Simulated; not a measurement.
# EuAl2Ge2: the cost of one run

Method: DFT PBE+U (U_eff = 6 eV on Eu 4f), scalar-relativistic, plane waves, PAW.

## 1. Starting point

It takes space group P-3m1 (No. 164, trigonal). Conventional cell: a = 4.251 Å, b = 4.251 Å, c = 7.337 Å, α = 90.00°, β = 90.00°, γ = 120.00°. Eu (site symmetry -3m) is surrounded by 6 Ge at 3.14 Å. Al (site symmetry 3m) has 4 Ge at 2.57 to 2.64 Å as nearest neighbours. Around Ge (site symmetry 3m) lie 4 Al at 2.57 to 2.64 Å.

Structure file:

```
Eu Al Ge
1.0
     4.25093    0.00000    0.00000
    -2.12546    3.68141    0.00000
     0.00000    0.00000    7.33719
Eu Al Ge
1 2 2
Cartesian
  0.0000 0.0000 0.0000
  0.0000 2.4543 4.6032
  2.1255 1.2271 2.7340
  0.0000 2.4543 1.9591
  2.1255 1.2271 5.3781
```

An earlier run at PBE+U (U_eff = 6 eV on Eu 4f) left this cell at 22.965 Å³/atom and 0.00 GPa (12×12×6 mesh).

## 2. Coarse mesh, to find the state of the open shells

The input, input.yaml:

```yaml
crystal:
  lattice:
    - [4.2509295899, 0.0, 0.0]
    - [-2.1254647949, 3.6814130145, 0.0]
    - [0.0, 0.0, 14.6743845184]
  atoms:
    - { symbol: Eu, position: [0.0, 0.0, 0.0], spin: 7.0 }
    - { symbol: Al, position: [0.3333333333, 0.6666666667, 0.3136888636] }
    - { symbol: Al, position: [0.6666666667, 0.3333333333, 0.1863111364] }
    - { symbol: Ge, position: [0.3333333333, 0.6666666667, 0.1335052048] }
    - { symbol: Ge, position: [0.6666666667, 0.3333333333, 0.3664947952] }
    - { symbol: Eu, position: [0.0, 0.0, 0.5], spin: 7.0 }
    - { symbol: Al, position: [0.3333333333, 0.6666666667, 0.8136888636] }
    - { symbol: Al, position: [0.6666666667, 0.3333333333, 0.6863111364] }
    - { symbol: Ge, position: [0.3333333333, 0.6666666667, 0.6335052048] }
    - { symbol: Ge, position: [0.6666666667, 0.3333333333, 0.8664947952] }
basis:
  ecutwfc: 420
  ecutrho_ratio: 4
kpoints:
  mp_grid: { grid: [4, 4, 1] }
hamiltonian:
  xc: pbe
  hubbard: { sites: [{ species: Eu, l: f, u_eff: 6.0 }] }
scf:
  occupations: { method: gaussian, width: 0.05 }
output:
  forces: true
  stress: true
  eigenvalues: true
  populations: true
  hubbard: { sites: [{ species: Eu, l: f }] }
magnetization:
  spin_polarized: true
```

Started as:

```bash
$ dft run input.yaml --threads 8 --pin off --max-ram 22528MiB --backend cpu --events-out ev --progress --plain --runs-dir out
```

Q: Estimate wall time and peak memory on 8 threads of Arm Neoverse V2, shared host.

About 5.5 s, with a peak of 0.91 GiB.
